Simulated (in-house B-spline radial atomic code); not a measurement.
# Sg⁴⁸⁺: excited configurations

Wanted: excitation energies of Sg⁴⁸⁺ as differences of total energies (ΔSCF).

Program: in-house B-spline radial atomic code version 1. Level of theory: Dirac-Hartree-Fock, average of configuration, Fermi nucleus, basis-set limit. These are calculated values, not measurements, unless marked.

**1. The atom as given**

| Item | Value |
| --- | --- |
| element | seaborgium (Z = 106) |
| charge | +48 |
| electrons | 58 |
| configuration | [Kr] 4d10 4f12 |
| Hamiltonian | Dirac-Coulomb |
| nucleus | Fermi, rms radius 5.967 fm |

Outer shells as boxes (Hund's rule):

[Kr] 4d10 4f12
```
[Kr] core
4d [↑↓][↑↓][↑↓][↑↓][↑↓]
4f [↑↓][↑↓][↑↓][↑↓][↑↓][↑ ][↑ ]
```

The boxes only draw the lowest term's filling; these runs average over all states of the configuration.

The configuration is taken from the isoelectronic series, and need not be the lowest at this charge.

Settings of the run:

```ini
Z = 106
electrons = 58.0
configuration = [Kr] 4d10 4f12
hamiltonian = dirac
method = hf
spin_polarised = False
nucleus = fermi
rms_radius = 5.966643181944908
mass_number = 269
atomic_mass = 269.128495
speed_of_light = 137.035999084
```

The reference is known from an earlier run: -39338.887657 hartree in all. Up to eight levels, counted from the top:

```csv
orbital,occupation,energy (eV),<r> (bohr)
3d5/2,6,-7296.57,0.1178
4s1/2,2,-4318.98,0.2486
4p1/2,2,-4096.81,0.2443
4p3/2,4,-3526.47,0.2803
4d3/2,4,-3182.53,0.2707
4d5/2,6,-3082.03,0.2805
4f5/2,5.14286,-2645.60,0.2570
4f7/2,6.85714,-2616.08,0.2616
```

**2. Configuration [Kr] 4d10 4f11 7p1**

The settings differ from step 1 so:

```diff
@@ -2,3 +2,3 @@
 electrons = 58.0
-configuration = [Kr] 4d10 4f12
+configuration = [Kr] 4d10 4f11 7p1
 hamiltonian = dirac
```

From the run's result record (rounded, not every field):

```text
{
  "status": "converged",
  "scf [iteration, energy, orbital gradient]": [
    [1, -39072.7005279, 8.3],
    [2, -39260.5490457, 2.11],
    [3, -39272.9122871, 0.8],
    [4, -39274.6368751, 0.3],
    [5, -39274.8852513, 0.0741],
    [6, -39274.9055642, 0.00198],
    [7, -39274.905572, 2.36e-05],
    [8, -39274.905572, 6.12e-07]
  ],
  "energy [hartree]": {"total": -39274.905572, "kinetic": 53321.7586522, "nuclear": -101581.743085, "coulomb": 9504.40724682, "exact_exchange": -519.328385837},
  "breit [hartree]": {"gaunt": 70.10665, "retardation": -7.151846, "frequency_dependence": -1.974927},
  "qed [hartree]": {"self_energy": 64.86673, "uehling": -20.72703, "wichmann_kroll": 1.264075},
  "recoil [hartree]": 0.04217655,
  "total_with_corrections [hartree]": -39168.479736,
  "orbitals [hartree, bohr; first row names the columns]": [
    ["name", "occ", "eps", "<r>"],
    ["1s1/2", 2.0, -6180.6901, 0.010877],
    ["2s1/2", 2.0, -1291.692, 0.044673],
    ["2p1/2", 2.0, -1254.4655, 0.035273],
    ["2p3/2", 4.0, -961.02694, 0.047562],
    ["3s1/2", 2.0, -398.06612, 0.11716],
    ["3p1/2", 2.0, -380.86335, 0.10898],
    ["3p3/2", 4.0, -309.72985, 0.13051],
    ["3d3/2", 4.0, -283.5914, 0.11167],
    ["3d5/2", 6.0, -270.66534, 0.11771],
    ["4s1/2", 2.0, -160.78207, 0.24792],
    ["4p1/2", 2.0, -152.62336, 0.2436],
    ["4p3/2", 4.0, -131.49645, 0.27916],
    ["4d3/2", 4.0, -118.86981, 0.26938],
    ["4d5/2", 6.0, -115.13592, 0.27912],
    ["4f5/2", 4.7143, -99.294912, 0.25521],
    ["4f7/2", 6.2857, -98.193154, 0.25964],
    ["7p1/2", 0.33333, -33.930051, 1.0687],
    ["7p3/2", 0.66667, -31.751442, 1.143]
  ],
  "sum_r [bohr^k]": {"-1": 958.8251, "1": 11.3045, "2": 4.040483},
  "energy_minus_base [hartree]": 63.9820853,
  "energy_minus_base_with_corrections [hartree]": 63.9762583
}
```

Wall time 0.67 s (1 thread, shared host).

energy_minus_base is the energy less that of the reference run.

**3. [Kr] 4d9 4f12 8f1**

The settings differ from step 2 so:

```diff
@@ -2,3 +2,3 @@
 electrons = 58.0
-configuration = [Kr] 4d10 4f11 7p1
+configuration = [Kr] 4d9 4f12 8f1
 hamiltonian = dirac
```

Main fields:

```text
{
  "status": "converged",
  "scf [iteration, energy, orbital gradient]": [
    [1, -39037.1525085, 8.29],
    [2, -39229.4689594, 2.31],
    [3, -39242.8206716, 0.842],
    [4, -39244.6640104, 0.305],
    [5, -39244.9235959, 0.0825],
    [6, -39244.9460016, 0.00243],
    [7, -39244.9460152, 3.4e-05],
    [8, -39244.9460152, 6.15e-07]
  ],
  "energy [hartree]": {"total": -39244.9460152, "kinetic": 53283.8173116, "nuclear": -101498.799591, "coulomb": 9487.9536226, "exact_exchange": -517.9173582},
  "breit [hartree]": {"gaunt": 69.98172, "retardation": -7.133032, "frequency_dependence": -1.972164},
  "qed [hartree]": {"self_energy": 64.85816, "uehling": -20.72719, "wichmann_kroll": 1.264067},
  "recoil [hartree]": 0.04214324,
  "total_with_corrections [hartree]": -39138.6323162,
  "orbitals [hartree, bohr; first row names the columns]": [
    ["name", "occ", "eps", "<r>"],
    ["1s1/2", 2.0, -6181.4627, 0.010877],
    ["2s1/2", 2.0, -1292.2811, 0.044667],
    ["2p1/2", 2.0, -1255.106, 0.035267],
    ["2p3/2", 4.0, -961.585, 0.047552],
    ["3s1/2", 2.0, -398.26826, 0.11713],
    ["3p1/2", 2.0, -381.09575, 0.10895],
    ["3p3/2", 4.0, -309.91929, 0.13048],
    ["3d3/2", 4.0, -283.82716, 0.11176],
    ["3d5/2", 6.0, -270.88231, 0.11781],
    ["4s1/2", 2.0, -160.91041, 0.24798],
    ["4p1/2", 2.0, -152.72411, 0.24366],
    ["4p3/2", 4.0, -131.62195, 0.2793],
    ["4d3/2", 3.6, -119.12576, 0.26934],
    ["4d5/2", 5.4, -115.39899, 0.27906],
    ["4f5/2", 5.1429, -99.412499, 0.25541],
    ["4f7/2", 6.8571, -98.314404, 0.25984],
    ["8f5/2", 0.42857, -20.726876, 1.652],
    ["8f7/2", 0.57143, -20.641719, 1.6594]
  ],
  "sum_r [bohr^k]": {"-1": 958.0426, "1": 11.82847, "2": 5.725234},
  "energy_minus_base [hartree]": 93.9416422,
  "energy_minus_base_with_corrections [hartree]": 93.8236782
}
```

It took 0.76 s on 1 thread, shared host.

**4. [Kr] 4d10 4f11 6f1**

The settings differ from step 3 so:

```diff
@@ -2,3 +2,3 @@
 electrons = 58.0
-configuration = [Kr] 4d9 4f12 8f1
+configuration = [Kr] 4d10 4f11 6f1
 hamiltonian = dirac
```

Main fields:

```text
{
  "status": "converged",
  "scf [iteration, energy, orbital gradient]": [
    [1, -39078.6928511, 8.27],
    [2, -39265.67667, 2.08],
    [3, -39278.4755468, 0.781],
    [4, -39280.2540102, 0.291],
    [5, -39280.5058162, 0.0743],
    [6, -39280.5273711, 0.00194],
    [7, -39280.5273795, 2.71e-05],
    [8, -39280.5273795, 4.86e-07]
  ],
  "energy [hartree]": {"total": -39280.5273795, "kinetic": 53323.6960213, "nuclear": -101608.160735, "coulomb": 9523.36379512, "exact_exchange": -519.426461399},
  "breit [hartree]": {"gaunt": 70.08394, "retardation": -7.149217, "frequency_dependence": -1.973117},
  "qed [hartree]": {"self_energy": 64.86033, "uehling": -20.72602, "wichmann_kroll": 1.263997},
  "recoil [hartree]": 0.04217343,
  "total_with_corrections [hartree]": -39174.1252959,
  "orbitals [hartree, bohr; first row names the columns]": [
    ["name", "occ", "eps", "<r>"],
    ["1s1/2", 2.0, -6180.4193, 0.010877],
    ["2s1/2", 2.0, -1291.3632, 0.044672],
    ["2p1/2", 2.0, -1254.1473, 0.035272],
    ["2p3/2", 4.0, -960.69278, 0.047561],
    ["3s1/2", 2.0, -397.7049, 0.11716],
    ["3p1/2", 2.0, -380.50226, 0.10898],
    ["3p3/2", 4.0, -309.37147, 0.13052],
    ["3d3/2", 4.0, -283.23464, 0.11168],
    ["3d5/2", 6.0, -270.30822, 0.11772],
    ["4s1/2", 2.0, -160.45488, 0.24797],
    ["4p1/2", 2.0, -152.29455, 0.24366],
    ["4p3/2", 4.0, -131.17988, 0.27925],
    ["4d3/2", 4.0, -118.55376, 0.26947],
    ["4d5/2", 6.0, -114.82271, 0.27922],
    ["4f5/2", 4.7143, -98.974241, 0.25532],
    ["4f7/2", 6.2857, -97.8739, 0.25975],
    ["6f5/2", 0.42857, -38.222616, 0.84104],
    ["6f7/2", 0.57143, -38.010295, 0.84655]
  ],
  "sum_r [bohr^k]": {"-1": 959.0743, "1": 11.03327, "2": 3.453558},
  "energy_minus_base [hartree]": 58.3602778,
  "energy_minus_base_with_corrections [hartree]": 58.3306985
}
```

Wall time 0.68 s (1 thread, shared host).

**5. Run with [Kr] 4d10 4f11 5p1**

The settings differ from step 4 so:

```diff
@@ -2,3 +2,3 @@
 electrons = 58.0
-configuration = [Kr] 4d10 4f11 6f1
+configuration = [Kr] 4d10 4f11 5p1
 hamiltonian = dirac
```

Main fields:

```text
{
  "status": "converged",
  "scf [iteration, energy, orbital gradient]": [
    [1, -39115.3588412, 8.56],
    [2, -39300.7740535, 2.27],
    [3, -39313.6079454, 0.853],
    [4, -39315.3713369, 0.317],
    [5, -39315.6196217, 0.0806],
    [6, -39315.640901, 0.00214],
    [7, -39315.6409097, 2.12e-05],
    [8, -39315.6409097, 7.01e-07]
  ],
  "energy [hartree]": {"total": -39315.6409097, "kinetic": 53370.9921036, "nuclear": -101735.571313, "coulomb": 9569.05189582, "exact_exchange": -520.113595968},
  "breit [hartree]": {"gaunt": 70.19007, "retardation": -7.164191, "frequency_dependence": -1.978506},
  "qed [hartree]": {"self_energy": 64.87861, "uehling": -20.72876, "wichmann_kroll": 1.264221},
  "recoil [hartree]": 0.04218219,
  "total_with_corrections [hartree]": -39209.1372805,
  "orbitals [hartree, bohr; first row names the columns]": [
    ["name", "occ", "eps", "<r>"],
    ["1s1/2", 2.0, -6179.282, 0.010877],
    ["2s1/2", 2.0, -1290.4037, 0.044675],
    ["2p1/2", 2.0, -1253.1579, 0.035274],
    ["2p3/2", 4.0, -959.75031, 0.047564],
    ["3s1/2", 2.0, -396.89576, 0.11717],
    ["3p1/2", 2.0, -379.68789, 0.10899],
    ["3p3/2", 4.0, -308.57667, 0.13053],
    ["3d3/2", 4.0, -282.41099, 0.1117],
    ["3d5/2", 6.0, -269.49176, 0.11774],
    ["4s1/2", 2.0, -159.74979, 0.24804],
    ["4p1/2", 2.0, -151.59283, 0.24373],
    ["4p3/2", 4.0, -130.49858, 0.27943],
    ["4d3/2", 4.0, -117.84895, 0.26972],
    ["4d5/2", 6.0, -114.12314, 0.27948],
    ["4f5/2", 4.7143, -98.255706, 0.25563],
    ["4f7/2", 6.2857, -97.156997, 0.26007],
    ["5p1/2", 0.33333, -78.300093, 0.45774],
    ["5p3/2", 0.66667, -70.68719, 0.50898]
  ],
  "sum_r [bohr^k]": {"-1": 960.2763, "1": 10.68831, "2": 2.921719},
  "energy_minus_base [hartree]": 23.2467477,
  "energy_minus_base_with_corrections [hartree]": 23.3187139
}
```

Run time: 0.65 s. Hardware: 1 thread, shared host.

**6. Run with [Kr] 4d9 4f12 5f1**

The settings differ from step 5 so:

```diff
@@ -2,3 +2,3 @@
 electrons = 58.0
-configuration = [Kr] 4d10 4f11 5p1
+configuration = [Kr] 4d9 4f12 5f1
 hamiltonian = dirac
```

Main fields:

```text
{
  "status": "converged",
  "scf [iteration, energy, orbital gradient]": [
    [1, -39074.2100194, 8.26],
    [2, -39263.8437461, 2.33],
    [3, -39278.5819515, 0.835],
    [4, -39280.6064139, 0.296],
    [5, -39280.8867088, 0.0864],
    [6, -39280.9119654, 0.00315],
    [7, -39280.9119862, 0.000117],
    [8, -39280.9119862, 1.74e-06],
    [9, -39280.9119862, 6.09e-08]
  ],
  "energy [hartree]": {"total": -39280.9119862, "kinetic": 53319.2932056, "nuclear": -101644.512046, "coulomb": 9562.77773848, "exact_exchange": -518.470884322},
  "breit [hartree]": {"gaunt": 69.99717, "retardation": -7.136375, "frequency_dependence": -1.971788},
  "qed [hartree]": {"self_energy": 64.85579, "uehling": -20.72667, "wichmann_kroll": 1.264035},
  "recoil [hartree]": 0.0421524,
  "total_with_corrections [hartree]": -39174.5876743,
  "orbitals [hartree, bohr; first row names the columns]": [
    ["name", "occ", "eps", "<r>"],
    ["1s1/2", 2.0, -6180.0813, 0.010877],
    ["2s1/2", 2.0, -1290.8845, 0.044667],
    ["2p1/2", 2.0, -1253.7131, 0.035267],
    ["2p3/2", 4.0, -960.18735, 0.047552],
    ["3s1/2", 2.0, -396.88832, 0.11714],
    ["3p1/2", 2.0, -379.71281, 0.10897],
    ["3p3/2", 4.0, -308.5536, 0.13051],
    ["3d3/2", 4.0, -282.44983, 0.11178],
    ["3d5/2", 6.0, -269.50845, 0.11784],
    ["4s1/2", 2.0, -159.66132, 0.24813],
    ["4p1/2", 2.0, -151.47179, 0.24383],
    ["4p3/2", 4.0, -130.40782, 0.27956],
    ["4d3/2", 3.6, -117.90255, 0.26967],
    ["4d5/2", 5.4, -114.18575, 0.27943],
    ["4f5/2", 5.1429, -98.177122, 0.25582],
    ["4f7/2", 6.8571, -97.083572, 0.26027],
    ["5f5/2", 0.42857, -56.878172, 0.52583],
    ["5f7/2", 0.57143, -56.48695, 0.53038]
  ],
  "sum_r [bohr^k]": {"-1": 959.4173, "1": 10.71087, "2": 2.958344},
  "energy_minus_base [hartree]": 57.9756711,
  "energy_minus_base_with_corrections [hartree]": 57.86832
}
```

It took 0.76 s on 1 thread, shared host.

**7. Energies above the reference**

| net move | configuration | energy above the reference (eV) | with Breit, QED, recoil (eV) | largest <r> (bohr) |
| --- | --- | --- | --- | --- |
| 4f → 5p | [Kr] 4d10 4f11 5p1 | 632.58 | 634.53 | 0.509 |
| 4d → 5f | [Kr] 4d9 4f12 5f1 | 1577.60 | 1574.68 | 0.530 |
| 4f → 6f | [Kr] 4d10 4f11 6f1 | 1588.06 | 1587.26 | 0.847 |
| 4f → 7p | [Kr] 4d10 4f11 7p1 | 1741.04 | 1740.88 | 1.14 |
| 4d → 8f | [Kr] 4d9 4f12 8f1 | 2556.28 | 2553.07 | 1.66 |

Quantum defects of the promoted electron, δ = n − ζ/√(−2ε) with ζ = 49 and ε its orbital energy in hartree:

| promotion | δ |
| --- | --- |
| 4f → 5p | 0.951 |
| 4d → 5f | 0.397 |
| 4f → 6f | 0.387 |
| 4f → 7p | 0.920 |
| 4d → 8f | 0.381 |

**Reading.** The lowest of them is 4f → 5p at 632.58 eV and the highest 4d → 8f at 2556.28 eV. Two partly filled shells share a symmetry and can mix in the average, which may lower the energy, for: 4d → 5f; 4f → 6f; 4d → 8f. These are averages over configurations, without correlation, not spectroscopic levels.
